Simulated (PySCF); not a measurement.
# CH6ClFOSi2: NMR shifts at several levels of theory

How much do the NMR shifts of CH6ClFOSi2 (`F[Si@H](CCl)O[SiH3]`) depend on the level of theory, and what does each level cost?

Programs: PySCF 2.14.0, with density-fitted response routines of our own. Each step states its level of theory. These are calculated values for one molecule in the gas phase, unless marked as measured. Atoms count from 0, in the outputs and in this text.

**1. Starting geometry**

12 atoms, charge 0, multiplicity 1; geometry from: GFN2-xTB. The atoms were then displaced at random by about 0.01 Å, so the start is not that level's minimum.

Bonds of the start (Å): F0–Si1 1.59, Si1–C2 1.89, C2–Cl3 1.77, Si1–O4 1.60, O4–Si5 1.63, Si1–H6 1.45, C2–H7 1.08, C2–H8 1.11, Si5–H9 1.46, Si5–H10 1.47, Si5–H11 1.45.

**2. Relaxing the molecule at PBE0-D3(BJ)/def2-SVP**

The job: settings as JSON, then the geometry in Å.

```
{"job": {"xc": "PBE0", "basis": "def2-SVP", "d3": "d3bj", "grid": 1, "shake": 0.01, "kind": "geom"}, "charge": 0, "multiplicity": 1}
F      0.985210     2.218880    -0.534540
Si     0.682050     0.942690     0.367660
C      1.856550    -0.392850    -0.285890
Cl     1.529070    -1.973270     0.447460
O     -0.835110     0.531780     0.095120
Si    -2.200850    -0.337540    -0.093350
H      0.889450     1.316540     1.753880
H      1.819320    -0.516180    -1.361380
H      2.912530    -0.175040    -0.008700
H     -1.840590    -1.559510    -0.807120
H     -2.691850    -0.625490     1.266110
H     -3.066080     0.541720    -0.848280
```

Run with:

```
$ OMP_NUM_THREADS=1 python probes_run.py task.json out
```

One launch serves the whole session: the jobs run in the order shown.

Output:

```text
step   0  E = -1254.99593464  max force = 0.019394
step   1  E = -1255.00262070  max force = 0.006031
step   2  E = -1255.00317111  max force = 0.001984
step   3  E = -1255.00330797  max force = 0.001853
step   4  E = -1255.00347965  max force = 0.002854
step   5  E = -1255.00375628  max force = 0.004039
step   6  E = -1255.00395425  max force = 0.003340
step   7  E = -1255.00420039  max force = 0.001732
step   8  E = -1255.00429356  max force = 0.001089
step   9  E = -1255.00431623  max force = 0.000616
step  10  E = -1255.00434093  max force = 0.000731
step  11  E = -1255.00436764  max force = 0.001298
step  12  E = -1255.00440082  max force = 0.001847
step  13  E = -1255.00441800  max force = 0.001391
step  14  E = -1255.00442976  max force = 0.000580
step  15  E = -1255.00442839  max force = 0.000250
optimisation converged
```

Run time: 1.7 min. Hardware: 1 thread of Arm Neoverse V1, shared host; peak memory 0.53 GiB.

Along the way:

```csv
step,energy from step 0 (eV),largest force component (eV/Å)
0,0.0000,0.9973
1,-0.1819,0.3101
2,-0.1969,0.1020
3,-0.2006,0.0953
4,-0.2053,0.1468
5,-0.2128,0.2077
6,-0.2182,0.1717
7,-0.2249,0.0891
8,-0.2275,0.0560
9,-0.2281,0.0317
10,-0.2287,0.0376
11,-0.2295,0.0667
12,-0.2304,0.0950
13,-0.2308,0.0715
14,-0.2312,0.0298
15,-0.2311,0.0129
```

Distances of close pairs at the start and the end, largest changes first:

```csv
bond,before (Å),after (Å),change (Å)
Si5–H11,1.446,1.489,+0.043
Si1–O4,1.595,1.634,+0.039
O4–Si5,1.630,1.666,+0.037
Si5–H9,1.460,1.492,+0.032
Si1–H6,1.451,1.480,+0.029
F0–Si1,1.592,1.621,+0.029
C2–Cl3,1.773,1.795,+0.022
Si1–C2,1.895,1.876,-0.018
```

The next job starts from the end point, and lists it.

```csv
at the end point,value
point group (found at 0.08 Å tolerance),C1
"rotational constants (GHz, main isotopes)","1.706, 1.651, 0.901"
dipole moment (D),0.94
```

**3. Nuclear shieldings: PBE0/pcSseg-1**

The job: settings as JSON, then the geometry in Å.

```
{"job": {"kind": "nmr", "xc": "PBE0", "basis": "pcSseg-1", "pop": false}, "charge": 0, "multiplicity": 1}
F      2.294617     1.442627    -0.769898
Si     1.771371     0.248521     0.192611
C      2.813608    -1.263832    -0.190966
Cl     2.146100    -2.632585     0.758524
O      0.206846    -0.061233    -0.161884
Si    -0.939600    -1.232606    -0.463158
H      1.919782     0.702193     1.593423
H      2.763212    -1.531542    -1.257098
H      3.871133    -1.141248     0.083327
H     -0.436088    -2.194267    -1.487234
H     -1.271687    -1.959622     0.794261
H     -2.153856    -0.545503    -0.984146
```

With the program's defaults for keys left out, this is: GIAO PBE0/pcSseg-1 NMR shielding, non-relativistic, gas phase.

Output:

```text
coarse grid: 11856 points
cycle   1  E = -1255.2532596796  dE =  4.081e-01  |g| = 8.714e-01  |ddm| = 3.143e+00
cycle   2  E = -1255.0430498579  dE =  2.102e-01  |g| = 1.398e+00  |ddm| = 1.536e+00
cycle   3  E = -1255.3805722963  dE = -3.375e-01  |g| = 9.857e-02  |ddm| = 1.041e+00
cycle   4  E = -1255.3822163620  dE = -1.644e-03  |g| = 5.224e-02  |ddm| = 1.182e-01
cycle   5  E = -1255.3826224039  dE = -4.060e-04  |g| = 1.404e-02  |ddm| = 3.708e-02
cycle   6  E = -1255.3826542101  dE = -3.181e-05  |g| = 2.099e-03  |ddm| = 1.206e-02
cycle   7  E = -1255.3826549512  dE = -7.412e-07  |g| = 6.261e-04  |ddm| = 2.147e-03
final grid: 101856 points
cycle   8  E = -1255.4314056814  dE = -1.623e-05  |g| = 8.515e-03  |ddm| = 1.389e-02
cycle   9  E = -1255.4313878521  dE =  1.783e-05  |g| = 1.275e-02  |ddm| = 1.311e-02
cycle  10  E = -1255.4314186748  dE = -3.082e-05  |g| = 1.054e-03  |ddm| = 8.383e-03
cycle  11  E = -1255.4314188492  dE = -1.745e-07  |g| = 2.614e-04  |ddm| = 9.322e-04
cycle  12  E = -1255.4314188646  dE = -1.536e-08  |g| = 6.477e-05  |ddm| = 2.315e-04
cycle  13  E = -1255.4314188655  dE = -8.854e-10  |g| = 1.604e-05  |ddm| = 7.055e-05
converged SCF energy = -1255.4314188655

GIAO shielding tensors (ppm)
atom      isotropic    diamagn.    paramagn.     s11        s22        s33       span
  0 F      325.684     468.987    -143.303    259.856    337.157    380.038    120.182
  1 Si     380.492     877.791    -497.298    365.181    386.292    390.004     24.823
  2 C      152.935     255.834    -102.899    134.089    139.971    184.745     50.656
  3 Cl     956.045    1146.888    -190.843    851.040    930.873   1086.221    235.181
  4 O      296.290     399.063    -102.773    262.978    286.460    339.432     76.455
  5 Si     387.821     877.893    -490.072    346.650    358.676    458.136    111.486
  6 H       26.502      28.516      -2.014     23.347     23.760     32.399      9.051
  7 H       28.397      29.849      -1.452     23.870     26.648     34.672     10.802
  8 H       28.540      27.034       1.505     22.543     27.177     35.900     13.357
  9 H       26.190      28.625      -2.435     22.647     25.383     30.541      7.895
 10 H       26.175      28.349      -2.175     22.864     24.988     30.672      7.808
 11 H       26.289      28.502      -2.214     22.807     24.427     31.632      8.825
```

Wall time 13 s (1 thread of Arm Neoverse V1, shared host); peak memory 0.86 GiB.

Shifts follow as δ = σ(reference) − σ, with reference shieldings (ppm) from runs at the same level and on the same kind of geometry: 1H TMS 31.27, 13C TMS 184.4, 29Si TMS 352.0, 19F CFCl3 177.2, 17O H2O 334.6, 35Cl HCl 943. The references are single molecules in the gas phase, so shifts against H2O, NH3, PH3, H3PO4 or CFCl3 are not on the usual liquid scales and can be off by tens of ppm. Atoms listed in one row are averaged.

```csv
atoms,environment,σ (ppm),δ (ppm),δ scaled to CDCl3
C2,sp3 CH2 bonded to Cl and Si,152.9,31.5,30.1
"H9, H10, H11",hydrogen on a silicon bonded to O,26.22,5.05,–
H6,"hydrogen on a silicon bonded to C, F, O",26.50,4.77,–
H7,hydrogen on an sp3 CH2 bonded to Cl and Si,28.40,2.87,2.94
H8,hydrogen on an sp3 CH2 bonded to Cl and Si,28.54,2.73,2.80
F0,fluorine bonded to Si,325.7,-148.4,–
Si1,"silicon bonded to C, F, O, H",380.5,-28.5,–
Si5,"silicon bonded to O, 3 H",387.8,-35.8,–
Cl3,chlorine bonded to C,956,-13,–
O4,oxygen bonded to 2 Si,296.3,38.3,–
```

The scaled column applies a straight-line fit of computed shieldings to shifts measured in CDCl3, with any fitted terms for Cl, Br or S neighbours; 19F shifts take a fit of their own (root-mean-square error 0.21 ppm for H, 2.0 ppm for C).

**4. NMR shieldings: mPW1PW91/pcSseg-1**

Settings changed since step 3:

```diff
@@ -1,2 +1,2 @@
-{"job": {"kind": "nmr", "xc": "PBE0", "basis": "pcSseg-1", "pop": false}, "charge": 0, "multiplicity": 1}
+{"job": {"kind": "nmr", "xc": "mPW1PW91", "basis": "pcSseg-1", "pop": false}, "charge": 0, "multiplicity": 1}
 F      2.294617     1.442627    -0.769898
```

Method: GIAO mPW1PW91/pcSseg-1 NMR shielding, non-relativistic, gas phase.

Output:

```text
coarse grid: 11856 points
cycle   1  E = -1255.8609178162  dE =  4.086e-01  |g| = 8.916e-01  |ddm| = 3.143e+00
cycle   2  E = -1255.6403999099  dE =  2.205e-01  |g| = 1.431e+00  |ddm| = 1.560e+00
cycle   3  E = -1255.9937920576  dE = -3.534e-01  |g| = 9.980e-02  |ddm| = 1.059e+00
cycle   4  E = -1255.9954814814  dE = -1.689e-03  |g| = 5.368e-02  |ddm| = 1.205e-01
cycle   5  E = -1255.9959095908  dE = -4.281e-04  |g| = 1.432e-02  |ddm| = 3.763e-02
cycle   6  E = -1255.9959428066  dE = -3.322e-05  |g| = 2.141e-03  |ddm| = 1.229e-02
cycle   7  E = -1255.9959435823  dE = -7.757e-07  |g| = 6.422e-04  |ddm| = 2.190e-03
final grid: 101856 points
cycle   8  E = -1256.0420528754  dE = -1.655e-05  |g| = 5.927e-03  |ddm| = 1.296e-02
cycle   9  E = -1256.0420446683  dE =  8.207e-06  |g| = 8.746e-03  |ddm| = 9.157e-03
cycle  10  E = -1256.0420591640  dE = -1.450e-05  |g| = 8.050e-04  |ddm| = 5.786e-03
cycle  11  E = -1256.0420592659  dE = -1.019e-07  |g| = 1.870e-04  |ddm| = 6.975e-04
cycle  12  E = -1256.0420592736  dE = -7.670e-09  |g| = 5.730e-05  |ddm| = 1.753e-04
cycle  13  E = -1256.0420592743  dE = -7.199e-10  |g| = 1.325e-05  |ddm| = 6.137e-05
converged SCF energy = -1256.0420592743

GIAO shielding tensors (ppm)
atom      isotropic    diamagn.    paramagn.     s11        s22        s33       span
  0 F      326.999     469.171    -142.172    261.637    338.141    381.219    119.582
  1 Si     380.238     877.880    -497.642    364.620    385.993    390.101     25.480
  2 C      151.881     255.823    -103.943    132.933    138.883    183.826     50.893
  3 Cl     953.909    1147.106    -193.197    847.304    928.130   1086.291    238.987
  4 O      296.018     399.330    -103.312    263.569    286.091    338.395     74.826
  5 Si     386.656     877.965    -491.309    346.438    358.197    455.334    108.896
  6 H       26.591      28.604      -2.014     23.438     23.861     32.473      9.034
  7 H       28.444      29.888      -1.444     23.942     26.699     34.692     10.751
  8 H       28.587      27.023       1.564     22.621     27.230     35.911     13.290
  9 H       26.293      28.713      -2.419     22.754     25.499     30.627      7.873
 10 H       26.277      28.441      -2.164     22.971     25.098     30.762      7.792
 11 H       26.392      28.589      -2.197     22.913     24.531     31.732      8.819
```

Run time: 13 s. Hardware: 1 thread of Arm Neoverse V1, shared host; peak memory 0.86 GiB.

This run: δ C2 31.7, F0 -149.1, Si1 -29.4, Si5 -35.8, H9 5.00, H6 4.73 ppm (means over like atoms).

**5. Nuclear shieldings: WP04/pcSseg-1**

Settings changed since step 4:

```diff
@@ -1,2 +1,2 @@
-{"job": {"kind": "nmr", "xc": "mPW1PW91", "basis": "pcSseg-1", "pop": false}, "charge": 0, "multiplicity": 1}
+{"job": {"kind": "nmr", "xc": "WP04", "basis": "pcSseg-1", "pop": false}, "charge": 0, "multiplicity": 1}
 F      2.294617     1.442627    -0.769898
```

Method: GIAO WP04/pcSseg-1 NMR shielding, non-relativistic, gas phase.

Output:

```text
coarse grid: 11856 points
cycle   1  E = -1270.5979683347  dE =  4.370e-01  |g| = 1.356e+00  |ddm| = 3.219e+00
cycle   2  E = -1269.8559477603  dE =  7.420e-01  |g| = 2.390e+00  |ddm| = 2.546e+00
cycle   3  E = -1270.8773600984  dE = -1.021e+00  |g| = 2.432e-01  |ddm| = 1.987e+00
cycle   4  E = -1270.8873080783  dE = -9.948e-03  |g| = 1.265e-01  |ddm| = 2.747e-01
cycle   5  E = -1270.8898473006  dE = -2.539e-03  |g| = 3.747e-02  |ddm| = 9.093e-02
cycle   6  E = -1270.8900709174  dE = -2.236e-04  |g| = 6.777e-03  |ddm| = 3.225e-02
cycle   7  E = -1270.8900795009  dE = -8.583e-06  |g| = 1.518e-03  |ddm| = 6.552e-03
final grid: 101856 points
cycle   8  E = -1270.9498673094  dE = -1.898e-05  |g| = 8.030e-03  |ddm| = 1.686e-02
cycle   9  E = -1270.9498427354  dE =  2.457e-05  |g| = 1.341e-02  |ddm| = 1.378e-02
cycle  10  E = -1270.9498803942  dE = -3.766e-05  |g| = 9.419e-04  |ddm| = 9.064e-03
cycle  11  E = -1270.9498805333  dE = -1.391e-07  |g| = 3.496e-04  |ddm| = 9.510e-04
cycle  12  E = -1270.9498805567  dE = -2.340e-08  |g| = 8.153e-05  |ddm| = 2.734e-04
cycle  13  E = -1270.9498805580  dE = -1.241e-09  |g| = 1.921e-05  |ddm| = 7.739e-05
cycle  14  E = -1270.9498805580  dE = -6.139e-11  |g| = 5.034e-06  |ddm| = 1.733e-05
converged SCF energy = -1270.9498805580

GIAO shielding tensors (ppm)
atom      isotropic    diamagn.    paramagn.     s11        s22        s33       span
  0 F      338.819     472.564    -133.745    277.201    342.878    396.377    119.176
  1 Si     385.371     880.326    -494.955    367.495    391.174    397.443     29.948
  2 C      136.896     255.893    -118.997    115.375    123.084    172.230     56.855
  3 Cl     902.917    1151.168    -248.251    766.540    849.113   1093.097    326.557
  4 O      291.970     403.171    -111.201    265.547    285.489    324.872     59.325
  5 Si     383.518     880.149    -496.631    351.442    361.990    437.122     85.680
  6 H       27.427      29.696      -2.270     24.315     24.776     33.189      8.875
  7 H       28.707      30.232      -1.524     24.501     27.046     34.575     10.074
  8 H       28.851      26.272       2.579     23.302     27.559     35.692     12.389
  9 H       27.282      29.802      -2.519     23.822     26.589     31.437      7.615
 10 H       27.266      29.603      -2.337     24.029     26.149     31.621      7.592
 11 H       27.387      29.638      -2.252     23.989     25.504     32.668      8.679
```

Wall time 13 s (1 thread of Arm Neoverse V1, shared host); peak memory 0.86 GiB.

Key values: δ C2 35.5, F0 -161.9, Si5 -44.8, Si1 -46.7, H9 4.25, H6 4.14 ppm (means over like atoms).

**6. Shielding tensors: B97-2/pcSseg-1**

Settings changed since step 5:

```diff
@@ -1,2 +1,2 @@
-{"job": {"kind": "nmr", "xc": "WP04", "basis": "pcSseg-1", "pop": false}, "charge": 0, "multiplicity": 1}
+{"job": {"kind": "nmr", "xc": "B97-2", "basis": "pcSseg-1", "pop": false}, "charge": 0, "multiplicity": 1}
 F      2.294617     1.442627    -0.769898
```

Method: GIAO B97-2/pcSseg-1 NMR shielding, non-relativistic, gas phase.

Output:

```text
coarse grid: 11856 points
cycle   1  E = -1255.8635444936  dE =  4.036e-01  |g| = 9.150e-01  |ddm| = 3.151e+00
cycle   2  E = -1255.6075615952  dE =  2.560e-01  |g| = 1.505e+00  |ddm| = 1.660e+00
cycle   3  E = -1256.0039563688  dE = -3.964e-01  |g| = 1.056e-01  |ddm| = 1.153e+00
cycle   4  E = -1256.0059321716  dE = -1.976e-03  |g| = 5.730e-02  |ddm| = 1.332e-01
cycle   5  E = -1256.0064315578  dE = -4.994e-04  |g| = 1.572e-02  |ddm| = 4.089e-02
cycle   6  E = -1256.0064724852  dE = -4.093e-05  |g| = 2.409e-03  |ddm| = 1.371e-02
cycle   7  E = -1256.0064735249  dE = -1.040e-06  |g| = 7.329e-04  |ddm| = 2.533e-03
final grid: 101856 points
cycle   8  E = -1256.0414031683  dE = -2.933e-05  |g| = 1.245e-02  |ddm| = 1.845e-02
cycle   9  E = -1256.0413774996  dE =  2.567e-05  |g| = 1.742e-02  |ddm| = 1.707e-02
cycle  10  E = -1256.0414227318  dE = -4.523e-05  |g| = 1.827e-03  |ddm| = 1.106e-02
cycle  11  E = -1256.0414232080  dE = -4.762e-07  |g| = 4.918e-04  |ddm| = 1.476e-03
cycle  12  E = -1256.0414232482  dE = -4.020e-08  |g| = 1.001e-04  |ddm| = 3.587e-04
cycle  13  E = -1256.0414232501  dE = -1.857e-09  |g| = 2.107e-05  |ddm| = 9.684e-05
cycle  14  E = -1256.0414232501  dE = -8.367e-11  |g| = 3.517e-06  |ddm| = 1.879e-05
converged SCF energy = -1256.0414232501

GIAO shielding tensors (ppm)
atom      isotropic    diamagn.    paramagn.     s11        s22        s33       span
  0 F      329.854     469.381    -139.527    266.047    340.100    383.414    117.367
  1 Si     389.400     878.059    -488.658    373.922    395.269    399.011     25.089
  2 C      152.029     255.590    -103.561    133.138    138.848    184.102     50.964
  3 Cl     950.234    1147.507    -197.273    841.554    921.781   1087.368    245.814
  4 O      297.258     399.636    -102.378    266.046    287.709    338.020     71.974
  5 Si     395.055     878.068    -483.013    356.376    367.899    460.890    104.514
  6 H       26.712      28.771      -2.060     23.567     23.988     32.581      9.013
  7 H       28.504      29.956      -1.451     24.033     26.770     34.711     10.678
  8 H       28.645      26.975       1.670     22.723     27.303     35.910     13.187
  9 H       26.418      28.871      -2.454     22.885     25.631     30.738      7.854
 10 H       26.402      28.607      -2.205     23.102     25.230     30.874      7.772
 11 H       26.519      28.753      -2.234     23.047     24.660     31.849      8.802
```

It took 13 s on 1 thread of Arm Neoverse V1, shared host; peak memory 0.86 GiB.

In short: δ C2 31.7, F0 -151.7, Si1 -32.0, Si5 -37.6, H9 4.93, H6 4.66 ppm (means over like atoms).

**7. Shielding tensors: BHandHLYP/pcSseg-1**

Settings changed since step 6:

```diff
@@ -1,2 +1,2 @@
-{"job": {"kind": "nmr", "xc": "B97-2", "basis": "pcSseg-1", "pop": false}, "charge": 0, "multiplicity": 1}
+{"job": {"kind": "nmr", "xc": "BHandHLYP", "basis": "pcSseg-1", "pop": false}, "charge": 0, "multiplicity": 1}
 F      2.294617     1.442627    -0.769898
```

With the program's defaults for keys left out, this is: GIAO BHandHLYP/pcSseg-1 NMR shielding, non-relativistic, gas phase.

Output:

```text
coarse grid: 11856 points
cycle   1  E = -1255.7992568385  dE =  3.956e-01  |g| = 8.420e-01  |ddm| = 3.082e+00
cycle   2  E = -1255.7536249550  dE =  4.563e-02  |g| = 1.017e+00  |ddm| = 1.166e+00
cycle   3  E = -1255.9261897906  dE = -1.726e-01  |g| = 5.818e-02  |ddm| = 6.500e-01
cycle   4  E = -1255.9267572784  dE = -5.675e-04  |g| = 3.423e-02  |ddm| = 7.716e-02
cycle   5  E = -1255.9269404564  dE = -1.832e-04  |g| = 8.362e-03  |ddm| = 2.563e-02
cycle   6  E = -1255.9269515880  dE = -1.113e-05  |g| = 1.394e-03  |ddm| = 6.708e-03
cycle   7  E = -1255.9269519407  dE = -3.527e-07  |g| = 2.626e-04  |ddm| = 1.398e-03
final grid: 101856 points
cycle   8  E = -1255.9565391156  dE = -6.206e-06  |g| = 1.953e-03  |ddm| = 6.795e-03
cycle   9  E = -1255.9565390838  dE =  3.178e-08  |g| = 2.039e-03  |ddm| = 2.669e-03
cycle  10  E = -1255.9565399257  dE = -8.419e-07  |g| = 1.610e-04  |ddm| = 1.396e-03
cycle  11  E = -1255.9565399298  dE = -4.091e-09  |g| = 7.013e-05  |ddm| = 1.684e-04
cycle  12  E = -1255.9565399307  dE = -8.758e-10  |g| = 2.695e-05  |ddm| = 6.573e-05
converged SCF energy = -1255.9565399307

GIAO shielding tensors (ppm)
atom      isotropic    diamagn.    paramagn.     s11        s22        s33       span
  0 F      339.949     469.983    -130.035    277.503    346.892    395.450    117.947
  1 Si     393.394     876.282    -482.888    374.265    398.052    407.866     33.601
  2 C      152.846     254.647    -101.801    133.894    140.192    184.452     50.559
  3 Cl     973.213    1147.139    -173.926    873.415    951.749   1094.475    221.059
  4 O      301.883     400.703     -98.819    274.438    292.287    338.925     64.487
  5 Si     399.422     876.532    -477.110    363.095    374.949    460.223     97.128
  6 H       26.972      28.686      -1.714     23.797     24.217     32.902      9.105
  7 H       28.599      29.900      -1.301     24.041     26.837     34.919     10.878
  8 H       28.733      26.983       1.750     22.707     27.351     36.140     13.433
  9 H       26.685      28.877      -2.192     23.138     25.943     30.973      7.835
 10 H       26.651      28.593      -1.943     23.319     25.503     31.130      7.812
 11 H       26.752      28.715      -1.963     23.264     24.828     32.163      8.899
```

Wall time 12 s (1 thread of Arm Neoverse V1, shared host); peak memory 0.86 GiB.

This run: δ C2 31.1, F0 -135.6, Si1 -35.0, Si5 -41.0, H9 4.75, H6 4.47 ppm (means over like atoms).

**8. Shielding tensors: CAM-B3LYP/pcSseg-1**

Settings changed since step 7:

```diff
@@ -1,2 +1,2 @@
-{"job": {"kind": "nmr", "xc": "BHandHLYP", "basis": "pcSseg-1", "pop": false}, "charge": 0, "multiplicity": 1}
+{"job": {"kind": "nmr", "xc": "CAM-B3LYP", "basis": "pcSseg-1", "pop": false}, "charge": 0, "multiplicity": 1}
 F      2.294617     1.442627    -0.769898
```

Method: GIAO CAM-B3LYP/pcSseg-1 NMR shielding, non-relativistic, gas phase.

Output:

```text
coarse grid: 11856 points
cycle   1  E = -1255.8294793623  dE =  4.162e-01  |g| = 9.211e-01  |ddm| = 3.084e+00
cycle   2  E = -1255.7216244823  dE =  1.079e-01  |g| = 1.254e+00  |ddm| = 1.346e+00
cycle   3  E = -1255.9775162398  dE = -2.559e-01  |g| = 6.555e-02  |ddm| = 7.773e-01
cycle   4  E = -1255.9782331318  dE = -7.169e-04  |g| = 3.940e-02  |ddm| = 8.932e-02
cycle   5  E = -1255.9784637547  dE = -2.306e-04  |g| = 1.180e-02  |ddm| = 3.001e-02
cycle   6  E = -1255.9784849057  dE = -2.115e-05  |g| = 2.169e-03  |ddm| = 9.219e-03
cycle   7  E = -1255.9784856935  dE = -7.877e-07  |g| = 3.851e-04  |ddm| = 2.201e-03
final grid: 101856 points
cycle   8  E = -1256.0240767632  dE = -1.055e-05  |g| = 2.432e-03  |ddm| = 7.378e-03
cycle   9  E = -1256.0240764335  dE =  3.297e-07  |g| = 2.795e-03  |ddm| = 3.053e-03
cycle  10  E = -1256.0240778912  dE = -1.458e-06  |g| = 2.644e-04  |ddm| = 1.732e-03
cycle  11  E = -1256.0240779004  dE = -9.174e-09  |g| = 1.064e-04  |ddm| = 2.257e-04
cycle  12  E = -1256.0240779024  dE = -2.094e-09  |g| = 3.582e-05  |ddm| = 9.294e-05
cycle  13  E = -1256.0240779027  dE = -2.528e-10  |g| = 7.590e-06  |ddm| = 2.820e-05
converged SCF energy = -1256.0240779027

GIAO shielding tensors (ppm)
atom      isotropic    diamagn.    paramagn.     s11        s22        s33       span
  0 F      328.020     469.555    -141.535    261.898    337.796    384.366    122.468
  1 Si     373.754     877.673    -503.919    358.904    378.521    383.837     24.932
  2 C      150.959     254.903    -103.944    132.108    138.380    182.389     50.281
  3 Cl     955.360    1147.267    -191.907    850.064    926.707   1089.311    239.247
  4 O      297.093     399.824    -102.731    266.385    286.839    338.054     71.669
  5 Si     383.021     877.591    -494.571    342.128    354.619    452.315    110.187
  6 H       26.675      28.739      -2.063     23.540     23.937     32.548      9.008
  7 H       28.512      29.970      -1.457     24.008     26.837     34.693     10.685
  8 H       28.656      26.950       1.706     22.685     27.369     35.915     13.230
  9 H       26.373      28.837      -2.463     22.859     25.587     30.675      7.816
 10 H       26.353      28.559      -2.206     23.062     25.181     30.815      7.753
 11 H       26.461      28.645      -2.184     23.014     24.577     31.792      8.779
```

It took 19 s on 1 thread of Arm Neoverse V1, shared host; peak memory 0.89 GiB.

In short: δ C2 31.5, F0 -138.9, Si1 -30.3, Si5 -39.6, H9 4.93, H6 4.65 ppm (means over like atoms).

[end of part 1 of 2]
